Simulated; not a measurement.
# As3Se2: one candidate of a structure search, part 2 of 3

Where does this trial cell of As3Se2 go when cell and atoms are let free?

DFT PBE, scalar-relativistic, plane waves, PAW.

## Step 3: A loose first relaxation

File input.yaml:

```yaml
crystal:
  lattice:
    - [4.38986613, 0.0, 0.0]
    - [-2.19493307, 3.80173559, 0.0]
    - [0.0, 0.0, 6.85633719]
  atoms:
    - { symbol: As, position: [0.24999999, 0.24999999, 0.0] }
    - { symbol: As, position: [0.75000001, 0.0, 0.0] }
    - { symbol: As, position: [0.0, 0.75000001, 0.0] }
    - { symbol: Se, position: [0.33333333, 0.66666667, 0.25] }
    - { symbol: Se, position: [0.66666667, 0.33333333, 0.75] }
basis:
  ecutwfc: 420
kpoints:
  mp_grid: { grid: [6, 6, 4] }
hamiltonian:
  xc: pbe
scf:
  occupations: { method: gaussian, width: 0.1 }
  lower_state_search: "off"
output:
  forces: true
  stress: true
  eigenvalues: true
relax:
  adjacent_minimum: "off"
  f_tol: 0.04
  max_steps: 70
  cell: { stress_tol: 0.4 }
```

The run is started by

```
$ dft run input.yaml --threads 1 --pin off --max-ram 2560MiB --backend cpu --events-out ev --progress --plain --runs-dir out
```

Standard output:

```text
Warning: RAYON_NUM_THREADS=1 ignored (pool sized by the plan → 1); use --threads N
Engine: dft, aarch64-unknown-linux-gnu
Pseudopotentials: kind: paw
Pseudopotential: As, paw, valence charge 15, recommended cutoff 420 eV (normal), As.paw
Pseudopotential: Se, paw, valence charge 16, recommended cutoff 420 eV (normal), Se.paw
Functional definition: PBE
  parameter kappa = 0.804
  parameter beta = 0.06672455060314922
  exchange = pbe_x(kappa = kappa, mu = beta*pi^2/3)
  correlation = pbe_c(beta = beta)
Crystal: 5 atoms, lattice volume = 114.426 Å³
Basis set: ecut = 420 eV, 2273 PW (Γ), exchange–correlation on 60×60×96 points (8 copies of the dense FFT grid, shifted against one another)
Bands: 47, of which v1, the nominal top of the filled ones, is band 39 counted from 1 (38 counted from 0)
Symmetry: 6 space group operations
Space group: P321 (ITA 150), of the structure as read, at distance tolerance 4.9e-5 Å
k-points: 24 of 144 (time reversal used)
Non-local potential: As, projectors of the file, l = 0: 2, l = 1: 2, l = 2: 3, l = 3: 1
Non-local potential: Se, projectors of the file, l = 0: 2, l = 1: 2, l = 2: 3, l = 3: 1
PAW form: soft (Blöchl's): semilocal exchange-correlation on the pseudo side does not see the compensation charge
PAW one-centre angular grid: As, 590 points (default); XC on 64 Gauss nodes
PAW one-centre angular grid: Se, 590 points (default); XC on 64 Gauss nodes
Initial density: superposition of atomic densities (neutral atoms: chi_scale 0, normalization atom), corrected by the library's trained network
Initial wavefunctions: pseudopotential atomic-orbital guess
Functional: x = pbe(κ = 0.804, μ = 0.2195149727645171), c = pbe(β = 0.06672455060314922)
SCF iter   1: F=—  HF=-25492.236341 eV  |F-HF|=—  |Δ(HF+E_count)|=         —  Δρ=1.60e-2  dr2=6.28e-1  ethr=1.77e-3  ⟨swp⟩=7.2  Hψ=4852  notcnv=0  defer=4
preconditioner: auto → LDOS  [metal: Δε(μ)=0.058 eV  Ē_g=11.670 eV  σ=0.100 eV  W_gap=0.32  n_scr=34 (ndim 8)  ℏωp=18.0 eV  f_vac=0.259  D(μ)=3.59/eV (n_scr^D=22)  β→1.0]
SCF iter   2: F=—  HF=-25492.144247 eV  |F-HF|=—  |Δ(HF+E_count)|=   9.21e-2  Δρ=9.60e-3  dr2=1.97e-1  ethr=8.15e-4  ⟨swp⟩=3.0  Hψ=1900  notcnv=0  defer=61
SCF iter   3: F=—  HF=-25492.092993 eV  |F-HF|=—  |Δ(HF+E_count)|=   5.13e-2  Δρ=3.59e-3  dr2=3.85e-2  ethr=2.56e-4  ⟨swp⟩=3.7  Hψ=2208  notcnv=0  defer=61
SCF iter   4: F=—  HF=-25492.086618 eV  |F-HF|=—  |Δ(HF+E_count)|=   6.38e-3  Δρ=1.49e-3  dr2=7.89e-3  ethr=5.00e-5  ⟨swp⟩=3.0  Hψ=1794  notcnv=0  defer=61
SCF iter   5: F=—  HF=-25492.084427 eV  |F-HF|=—  |Δ(HF+E_count)|=   2.19e-3  Δρ=2.87e-4  dr2=1.90e-4  ethr=1.02e-5  ⟨swp⟩=2.0  Hψ=1753  notcnv=0  defer=61
SCF iter   6: F=—  HF=-25492.084389 eV  |F-HF|=—  |Δ(HF+E_count)|=   3.81e-5  Δρ=9.08e-5  dr2=1.16e-5  ethr=2.46e-7  ⟨swp⟩=3.0  Hψ=1850  notcnv=0  defer=61
SCF iter   7: F=—  HF=-25492.084401 eV  |F-HF|=—  |Δ(HF+E_count)|=   1.24e-5  Δρ=1.65e-5  dr2=1.77e-7  ethr=1.51e-8  ⟨swp⟩=2.0  Hψ=1318  notcnv=0  defer=61
SCF iter   8: F=-25492.084401 eV  HF=-25492.084401 eV  |F-HF|=4.37e-10  |Δ(HF+E_count)|=   3.21e-7  Δρ=4.14e-6  dr2=2.22e-8  ethr=1.30e-10  ⟨swp⟩=11.6  Hψ=6051  notcnv=0
SCF 1 converged in 8 iterations: F = -25492.084401 eV  dr2 = 2.22e-8
relax step   1: F+E_penalty+E_count = -25492.08440150 eV  Δ(F+E_penalty+E_count) = +0.000e0 eV  max|allowed force component| = 2.081e1 eV/Å  Δτ_max = 0.0000 Å  P = +60.395 GPa  Ω = 114.426 Å³  (8 SCF iters, dr2 threshold 1.00e-7 eV, accepted)
Crystal: 5 atoms, lattice volume = 127.840 Å³
Basis set: ecut = 420 eV, 2537 PW (Γ), exchange–correlation on 60×60×96 points (8 copies of the dense FFT grid, shifted against one another)
Initial density: handed on by an earlier stage of this run
Initial wavefunctions: those handed on with the density
SCF iter   1: F=—  HF=-25502.278545 eV  |F-HF|=—  |Δ(HF+E_count)|=         —  Δρ=2.96e-2  dr2=3.29e0  ethr=3.10e-3  ⟨swp⟩=6.9  Hψ=5108  notcnv=0  defer=16
preconditioner: auto → LDOS  [metal: Δε(μ)=0.074 eV  Ē_g=10.515 eV  σ=0.100 eV  W_gap=0.39  n_scr=34 (ndim 8)  ℏωp=17.1 eV  f_vac=0.263  D(μ)=1.79/eV (n_scr^D=8)  β→1.0]
SCF iter   2: F=—  HF=-25502.186270 eV  |F-HF|=—  |Δ(HF+E_count)|=   9.23e-2  Δρ=2.65e-2  dr2=2.38e0  ethr=3.10e-3  ⟨swp⟩=4.0  Hψ=2340  notcnv=0  defer=60
SCF iter   3: F=—  HF=-25501.592691 eV  |F-HF|=—  |Δ(HF+E_count)|=   5.94e-1  Δρ=2.77e-3  dr2=1.96e-2  ethr=3.09e-3  ⟨swp⟩=3.1  Hψ=1696  notcnv=0  defer=60
SCF iter   4: F=—  HF=-25501.592942 eV  |F-HF|=—  |Δ(HF+E_count)|=   2.51e-4  Δρ=8.66e-4  dr2=1.18e-3  ethr=2.54e-5  ⟨swp⟩=2.1  Hψ=2265  notcnv=0  defer=55
SCF iter   5: F=—  HF=-25501.592147 eV  |F-HF|=—  |Δ(HF+E_count)|=   7.95e-4  Δρ=4.27e-4  dr2=1.60e-4  ethr=1.53e-6  ⟨swp⟩=2.0  Hψ=2002  notcnv=0  defer=55
SCF iter   6: F=—  HF=-25501.592236 eV  |F-HF|=—  |Δ(HF+E_count)|=   8.82e-5  Δρ=7.67e-5  dr2=1.05e-5  ethr=2.07e-7  ⟨swp⟩=2.0  Hψ=2017  notcnv=0  defer=55
SCF iter   7: F=—  HF=-25501.592232 eV  |F-HF|=—  |Δ(HF+E_count)|=   4.01e-6  Δρ=2.10e-5  dr2=7.89e-7  ethr=1.37e-8  ⟨swp⟩=2.0  Hψ=2002  notcnv=0  defer=55
SCF iter   8: F=-25501.592231 eV  HF=-25501.592231 eV  |F-HF|=2.16e-8  |Δ(HF+E_count)|=   3.73e-7  Δρ=3.62e-6  dr2=2.51e-8  ethr=6.49e-10  ⟨swp⟩=12.0  Hψ=5888  notcnv=0
SCF 2 converged in 8 iterations: F = -25501.592231 eV  dr2 = 2.51e-8
relax step   2: F+E_penalty+E_count = -25501.59223126 eV  Δ(F+E_penalty+E_count) = -9.508e0 eV  max|allowed force component| = 4.265e0 eV/Å  Δτ_max = 0.1502 Å  P = +20.535 GPa  Ω = 127.840 Å³  energy of the carried Pulay correction = -2.611e-3 eV  (8 SCF iters, dr2 threshold 5.00e-7 eV, accepted)
Crystal: 5 atoms, lattice volume = 137.895 Å³
Basis set: ecut = 420 eV, 2657 PW (Γ), exchange–correlation on 60×60×96 points (8 copies of the dense FFT grid, shifted against one another)
iter 1 solved again at ethr=4.62e-4 eV; its pass at ethr=3.10e-3 eV (dr2=3.56e-1 eV) is discarded
SCF iter   1: F=—  HF=-25503.510011 eV  |F-HF|=—  |Δ(HF+E_count)|=         —  Δρ=9.77e-3  dr2=3.55e-1  ethr=4.62e-4  ⟨swp⟩=1.1  Hψ=6189  notcnv=0
preconditioner: auto → LDOS  [metal: Δε(μ)=0.090 eV  Ē_g=9.747 eV  σ=0.100 eV  W_gap=0.40  n_scr=34 (ndim 8)  ℏωp=16.4 eV  f_vac=0.232  D(μ)=2.22/eV (n_scr^D=8)  β→1.0]
SCF iter   2: F=—  HF=-25503.488135 eV  |F-HF|=—  |Δ(HF+E_count)|=   2.19e-2  Δρ=6.78e-3  dr2=1.56e-1  ethr=4.60e-4  ⟨swp⟩=4.2  Hψ=2642  notcnv=0  defer=9
SCF iter   3: F=—  HF=-25503.452635 eV  |F-HF|=—  |Δ(HF+E_count)|=   3.55e-2  Δρ=1.32e-3  dr2=8.58e-3  ethr=2.02e-4  ⟨swp⟩=3.7  Hψ=2136  notcnv=0  defer=52
SCF iter   4: F=—  HF=-25503.451450 eV  |F-HF|=—  |Δ(HF+E_count)|=   1.19e-3  Δρ=2.73e-4  dr2=1.41e-4  ethr=1.11e-5  ⟨swp⟩=2.5  Hψ=1585  notcnv=0  defer=52
SCF iter   5: F=—  HF=-25503.451443 eV  |F-HF|=—  |Δ(HF+E_count)|=   6.60e-6  Δρ=7.90e-5  dr2=1.12e-5  ethr=1.83e-7  ⟨swp⟩=2.5  Hψ=1981  notcnv=0  defer=52
SCF iter   6: F=—  HF=-25503.451446 eV  |F-HF|=—  |Δ(HF+E_count)|=   3.44e-6  Δρ=2.30e-5  dr2=7.03e-7  ethr=1.45e-8  ⟨swp⟩=2.0  Hψ=1779  notcnv=0  defer=52
SCF iter   7: F=-25503.451447 eV  HF=-25503.451447 eV  |F-HF|=3.71e-8  |Δ(HF+E_count)|=   6.20e-7  Δρ=5.47e-6  dr2=4.50e-8  ethr=6.49e-10  ⟨swp⟩=10.2  Hψ=5551  notcnv=0
SCF 3 converged in 7 iterations: F = -25503.451447 eV  dr2 = 4.50e-8
relax step   3: F+E_penalty+E_count = -25503.45144702 eV  Δ(F+E_penalty+E_count) = -1.859e0 eV  max|allowed force component| = 2.698e0 eV/Å  Δτ_max = 0.1764 Å  P = +6.783 GPa  Ω = 137.895 Å³  energy of the carried Pulay correction = -4.387e-3 eV  (7 SCF iters, dr2 threshold 5.00e-7 eV, accepted)
[... from here on, the SCF cycles and remarks between the steps are left out ...]
relax step   4: F+E_penalty+E_count = -25504.07768656 eV  Δ(F+E_penalty+E_count) = -6.262e-1 eV  max|allowed force component| = 1.516e0 eV/Å  Δτ_max = 0.1835 Å  P = +1.974 GPa  Ω = 135.667 Å³  energy of the carried Pulay correction = -4.005e-3 eV  (6 SCF iters, dr2 threshold 5.00e-7 eV, accepted)
relax step   5: F+E_penalty+E_count = -25504.40476090 eV  Δ(F+E_penalty+E_count) = -3.271e-1 eV  max|allowed force component| = 8.936e-1 eV/Å  Δτ_max = 0.1522 Å  P = +0.302 GPa  Ω = 130.489 Å³  energy of the carried Pulay correction = -3.093e-3 eV  (6 SCF iters, dr2 threshold 5.00e-7 eV, accepted)
relax step   6: F+E_penalty+E_count = -25504.59898340 eV  Δ(F+E_penalty+E_count) = -1.942e-1 eV  max|allowed force component| = 5.576e-1 eV/Å  Δτ_max = 0.1249 Å  P = +0.457 GPa  Ω = 124.848 Å³  energy of the carried Pulay correction = -2.054e-3 eV  (6 SCF iters, dr2 threshold 5.00e-7 eV, accepted)
relax step   7: F+E_penalty+E_count = -25504.81638916 eV  Δ(F+E_penalty+E_count) = -2.174e-1 eV  max|allowed force component| = 3.069e-1 eV/Å  Δτ_max = 0.2000 Å  P = -0.259 GPa  Ω = 130.154 Å³  energy of the carried Pulay correction = -3.032e-3 eV  (6 SCF iters, dr2 threshold 5.00e-7 eV, accepted)
relax step   8: F+E_penalty+E_count = -25504.83332048 eV  Δ(F+E_penalty+E_count) = -1.693e-2 eV  max|allowed force component| = 1.272e-2 eV/Å  Δτ_max = 0.0693 Å  P = -0.110 GPa  Ω = 135.191 Å³  energy of the carried Pulay correction = -3.923e-3 eV  (6 SCF iters, dr2 threshold 5.00e-7 eV, accepted)
relax step   9: F+E_penalty+E_count = -25504.83552970 eV  Δ(F+E_penalty+E_count) = -2.209e-3 eV  max|allowed force component| = 1.132e-2 eV/Å  Δτ_max = 0.0132 Å  P = +0.044 GPa  Ω = 135.179 Å³  energy of the carried Pulay correction = -3.921e-3 eV  (6 SCF iters, accepted)
relax step  10: F+E_penalty+E_count = -25504.87380381 eV  Δ(F+E_penalty+E_count) = -3.827e-2 eV  max|allowed force component| = 6.401e-3 eV/Å  Δτ_max = 0.0000 Å  P = +0.527 GPa  Ω = 135.179 Å³  stress off target by 7.13e-1 GPa  SCF on the basis re-selected at this cell (its energy is not comparable with the rows above)  (6 SCF iters)
relax step  11: F+E_penalty+E_count = -25504.88882156 eV  Δ(F+E_penalty+E_count) = -1.502e-2 eV  max|allowed force component| = 6.904e-2 eV/Å  Δτ_max = 0.0451 Å  P = +0.084 GPa  Ω = 139.195 Å³  energy of the carried Pulay correction = -4.044e-4 eV  (6 SCF iters, dr2 threshold 5.00e-7 eV, accepted)
relax step  12: F+E_penalty+E_count = -25504.86542475 eV  Δ(F+E_penalty+E_count) = +2.340e-2 eV  max|allowed force component| = 2.213e-1 eV/Å  Δτ_max = 0.1869 Å  P = -0.627 GPa  Ω = 149.584 Å³  energy of the carried Pulay correction = -1.941e-3 eV  (6 SCF iters, dr2 threshold 2.98e-7 eV, rejected (line search))
relax step  13: F+E_penalty+E_count = -25504.90305198 eV  Δ(F+E_penalty+E_count) = -1.423e-2 eV  max|allowed force component| = 9.508e-2 eV/Å  Δτ_max = 0.0736 Å  P = +0.055 GPa  Ω = 142.164 Å³  energy of the carried Pulay correction = -7.639e-4 eV  (8 SCF iters, accepted)
relax step  14: F+E_penalty+E_count = -25504.90633394 eV  Δ(F+E_penalty+E_count) = -3.282e-3 eV  max|allowed force component| = 7.396e-2 eV/Å  Δτ_max = 0.0580 Å  P = -0.049 GPa  Ω = 143.293 Å³  energy of the carried Pulay correction = -9.176e-4 eV  (5 SCF iters, dr2 threshold 5.00e-7 eV, accepted)
relax step  15: F+E_penalty+E_count = -25504.90750762 eV  Δ(F+E_penalty+E_count) = -1.174e-3 eV  max|allowed force component| = 9.397e-3 eV/Å  Δτ_max = 0.0154 Å  P = +0.022 GPa  Ω = 143.198 Å³  energy of the carried Pulay correction = -9.043e-4 eV  (4 SCF iters, dr2 threshold 3.42e-7 eV, accepted)
Basis set: ecut = 420 eV, 2809 PW (Γ), exchange–correlation on 72×72×80 points (8 copies of the dense FFT grid, shifted against one another)
iter 1 solved again at ethr=9.47e-8 eV; its pass at ethr=3.10e-3 eV (dr2=7.29e-5 eV) is discarded
SCF iter   1: F=—  HF=-25504.891739 eV  |F-HF|=—  |Δ(HF+E_count)|=         —  Δρ=5.96e-4  dr2=1.49e-5  ethr=9.47e-8  ⟨swp⟩=3.0  Hψ=7391  notcnv=0
preconditioner: auto → LDOS  [metal: Δε(μ)=0.052 eV  Ē_g=9.269 eV  σ=0.100 eV  W_gap=0.29  n_scr=28 (ndim 8)  ℏωp=16.1 eV  f_vac=0.168  D(μ)=4.91/eV (n_scr^D=28)  β→1.0]
SCF iter   2: F=—  HF=-25504.908239 eV  |F-HF|=—  |Δ(HF+E_count)|=   1.65e-2  Δρ=3.13e-5  dr2=2.86e-6  ethr=1.94e-8  ⟨swp⟩=3.0  Hψ=2165  notcnv=0
SCF iter   3: F=—  HF=-25504.908237 eV  |F-HF|=—  |Δ(HF+E_count)|=   1.98e-6  Δρ=1.86e-5  dr2=5.30e-7  ethr=3.71e-9  ⟨swp⟩=2.0  Hψ=1820  notcnv=0
SCF iter   4: F=—  HF=-25504.908250 eV  |F-HF|=—  |Δ(HF+E_count)|=   1.30e-5  Δρ=5.55e-6  dr2=4.95e-8  ethr=6.88e-10  ⟨swp⟩=2.0  Hψ=1818  notcnv=0
SCF iter   5: F=—  HF=-25504.908250 eV  |F-HF|=—  |Δ(HF+E_count)|=   6.77e-7  Δρ=2.99e-6  dr2=2.44e-8  ethr=6.42e-11  ⟨swp⟩=2.2  Hψ=1824  notcnv=0
SCF iter   6: F=-25504.908251 eV  HF=-25504.908251 eV  |F-HF|=3.25e-9  |Δ(HF+E_count)|=   8.41e-8  Δρ=4.88e-7  dr2=3.58e-10  ethr=4.16e-12  ⟨swp⟩=3.3  Hψ=4662  notcnv=0
SCF 16 converged in 6 iterations: F = -25504.908251 eV  dr2 = 3.58e-10
relax step  16: F+E_penalty+E_count = -25504.90825055 eV  Δ(F+E_penalty+E_count) = -7.429e-4 eV  max|allowed force component| = 9.217e-3 eV/Å  Δτ_max = 0.0000 Å  P = +0.015 GPa  Ω = 143.198 Å³  stress off target by 2.91e-2 GPa  SCF on the basis re-selected at this cell (its energy is not comparable with the rows above)  (6 SCF iters)
basis re-selected at this cell: Δ(F+E_penalty+E_count) = -7.429e-4 eV, ΔP = -0.007 GPa vs the last step (what re-selecting the basis moved, of the pressure what is left beyond the Pulay correction that the steps carried, after the strain that the cell walked since its last selection, with what the two solves' SCF thresholds leave and, on support functions, any second-order correction that the steps lacked; it is no measure of the basis error at this ecutwfc). The dense FFT grid was sized anew with the basis: this SCF ran on 36×36×40 points, the steps before it on 36×36×45, so part of this shift can come from that change (see relax.cell in the input reference). This SCF's stress stands 2.91e-2 GPa from its target on what of the cell is left free (relax.cell.stress_tol is 4.00e-1 GPa) and its largest allowed force component is 9.22e-3 eV/Å (relax.f_tol is 4.00e-2 eV/Å): within both
SCF converged after 6 iterations
Free energy (F): -25504.908251 eV
Harris-Foulkes:  -25504.908251 eV  (|F-HF|=3.25e-9)
Internal energy: -25504.883714 eV  (E = F + TS)
E sigma→0 (E₀):  -25504.895983 eV
Entropy (-TS):   -0.024536 eV (-4.907 meV/atom)
Fermi energy:    6.066679 eV
--- Per-component energies (eV) ---
  E_band       = -1704.605397
  E_kinetic    = 538.354191
  E_local      = -12138.101272  (includes V_loc(G=0)·N_el)
  E_nonlocal   = -3202.693982
  E_hartree    = 6195.120111
  E_xc         = -443.124710
  E_vxc        = -429.689561  (∫ρ·V_xc dr)
  E_paw        = -9325.716797  (= ΣΔE_a)
  E_vpaw       = 1137.286800  (= ΣTr[D̂ρ^β])
  E_aug_tail   = -0.001204  (compensation charges beyond the density's cutoff)
  E_ewald      = -7128.720052
  E_smearing   = -0.024536  (= −TS)
  E_closure    = -0.000000  (closes the sum)
  Σ components = -25504.908251   (vs F -25504.908251, Δ=0.00e0)
--- Forces (eV/Å), atoms counted from 1 ---
  atom   1  As    -0.00051972    -0.00090018     0.00000000
  atom   2  As     0.00103944     0.00000000     0.00000000
  atom   3  As    -0.00051972     0.00090018     0.00000000
  atom   4  Se    -0.00000000     0.00000000     0.00921749
  atom   5  Se     0.00000000    -0.00000000    -0.00921749
  max |Σ_I F_I| component: 1.97e-17 eV/Å
--- Stress (GPa, compression-positive) ---
        0.007458      -0.000000       0.000000
       -0.000000       0.007458      -0.000000
        0.000000      -0.000000       0.029107
  P = ⅓ Tr σ = 0.0147 GPa (0.147 kbar)
--- Band table (eV; the first three rows and the last of 24) ---
  k-point 0: bands = ["-41.2247", "-41.2244", "-41.2081", "-41.2081", "-41.2075", "-41.2075", "-41.1612", "-41.1612", "-41.1608", "-41.1608", "-29.8427", "-29.8270", "-29.8270", "-29.8226", "-29.8032", "-29.8032", "-29.7757", "-29.7711", "-29.7711", "-29.7406", "-29.7353", "-29.7353", "-29.7299", "-29.7299", "-29.7166", "-8.3627", "-6.0757", "-4.8908", "-2.6133", "-2.6133", "0.4642", "2.3065", "2.4435", "2.4435", "4.3628", "4.6211", "4.6211", "4.8812", "4.8812", "7.2352", "8.7431", "8.7431", "10.0259", "12.0384", "12.3491", "12.3491", "12.5696"]
  k-point 1: bands = ["-41.2247", "-41.2244", "-41.2081", "-41.2081", "-41.2075", "-41.2075", "-41.1612", "-41.1612", "-41.1608", "-41.1608", "-29.8427", "-29.8270", "-29.8270", "-29.8226", "-29.8032", "-29.8032", "-29.7757", "-29.7711", "-29.7711", "-29.7406", "-29.7353", "-29.7353", "-29.7299", "-29.7299", "-29.7166", "-8.2652", "-6.4436", "-4.5701", "-2.5987", "-2.5954", "0.1504", "2.3512", "2.4766", "2.6100", "3.9511", "4.0850", "4.9251", "5.4432", "5.7243", "7.2556", "8.3946", "8.8317", "9.1529", "11.9862", "12.3156", "12.3767", "12.6659"]
  k-point 2: bands = ["-41.2247", "-41.2244", "-41.2081", "-41.2081", "-41.2075", "-41.2075", "-41.1612", "-41.1612", "-41.1608", "-41.1608", "-29.8427", "-29.8270", "-29.8270", "-29.8226", "-29.8032", "-29.8032", "-29.7757", "-29.7711", "-29.7711", "-29.7406", "-29.7353", "-29.7353", "-29.7299", "-29.7299", "-29.7166", "-8.1421", "-6.7558", "-4.3243", "-2.5805", "-2.5805", "-0.1304", "2.3668", "2.3668", "2.9921", "3.7870", "3.7870", "5.4549", "5.8631", "5.8631", "7.2367", "8.0828", "8.9181", "8.9181", "10.9844", "12.3431", "12.3431", "12.9067"]
  k-point 23: bands = ["-41.2245", "-41.2245", "-41.2082", "-41.2078", "-41.2078", "-41.2075", "-41.1614", "-41.1610", "-41.1610", "-41.1605", "-29.8381", "-29.8381", "-29.8105", "-29.8087", "-29.8069", "-29.8069", "-29.7775", "-29.7775", "-29.7769", "-29.7422", "-29.7422", "-29.7417", "-29.7285", "-29.7174", "-29.7174", "-7.1463", "-7.1463", "-4.5206", "-4.5206", "-3.3369", "2.5362", "2.6832", "2.6832", "4.2541", "4.2541", "4.3199", "4.6602", "4.6602", "6.5711", "8.2943", "8.7178", "8.7178", "8.9631", "9.4992", "9.4992", "11.7556", "13.4680"]
--- Relaxed structure (14 steps of the walk, 13 accepted, 2 SCFs on fresh bases) ---
  F+E_penalty+E_count = -25504.90825055 eV   max|allowed force component| = 9.217e-3 eV/Å   (the final SCF, on the basis selected at the relaxed cell)
  cell:  # Å, volume = 143.1982 Å³
    - [5.256532484508667, 3.456666304519106e-9, 1.1408929383977305e-17]
    - [-2.6282662452478944, 4.552290665674303, -2.281785876795467e-17]
    - [1.781910076147044e-17, -3.0863587817185284e-17, 5.984230028182098]
  atoms:
    - { symbol: As, position: [0.4226835258214257, 0.42268352582142565, -4.90128783142419e-18] }
    - { symbol: As, position: [0.5773164741785745, 1.9640963016299093e-17, -4.9012878314241855e-18] }
    - { symbol: As, position: [5.551115123125783e-17, 0.5773164741785745, 7.373677417635707e-18] }
    - { symbol: Se, position: [0.3333333333333335, 0.6666666666666667, 0.3645661655280876] }
    - { symbol: Se, position: [0.6666666666666667, 0.3333333333333335, 0.6354338344719123] }
```

Run time: 4.3 min. Hardware: 1 thread of Arm Neoverse V2, shared host; peak memory 0.42 GiB.

Relaxation path:

```
step  E - E(step 1) (eV/cell)  largest force component (eV/Å)  pressure (GPa)  volume (Å³)
   1                   0.0000                         20.8101           60.39       114.43
   2                  -9.5078                          4.2649           20.53       127.84
   3                 -11.3670                          2.6981            6.78       137.90
   4                 -11.9933                          1.5164            1.97       135.67
   5                 -12.3204                          0.8936            0.30       130.49
   6                 -12.5146                          0.5576            0.46       124.85
   7                 -12.7320                          0.3069           -0.26       130.15
   8                 -12.7489                          0.0127           -0.11       135.19
   9                 -12.7511                          0.0113            0.04       135.18
  10                 -12.7894                          0.0064            0.53       135.18
  11                 -12.8044                          0.0690            0.08       139.19
  12                 -12.7810                          0.2213           -0.63       149.58
  13                 -12.8187                          0.0951            0.05       142.16
  14                 -12.8219                          0.0740           -0.05       143.29
  15                 -12.8231                          0.0094            0.02       143.20
  16                 -12.8239                          0.0092            0.01       143.20
```

Step 1 is the start. Steps 10, 16 each repeat the geometry before them on a plane-wave basis chosen anew, so the energy can jump there without any move. Step 12 was tried and not accepted.

|  | before | after | change |
| --- | --- | --- | --- |
| a (Å) | 4.390 | 5.257 | +19.7 % |
| b (Å) | 4.390 | 5.257 | +19.7 % |
| c (Å) | 6.856 | 5.984 | -12.7 % |
| volume (Å³/atom) | 22.89 | 28.64 | +25.1 % |
| shortest distance (Å) | 1.901 | 2.688 | +41.4 % |
| space group (0.01 Å) | P321 | P321 | same |

The end holds layers, chains or molecules that no bond joins, and this functional has no dispersion term, so the space between them comes out too large.

Forces and stress were held to the start's 6 operations: a distortion of lower symmetry was not tested.

(Continued in part 3 of 3.)
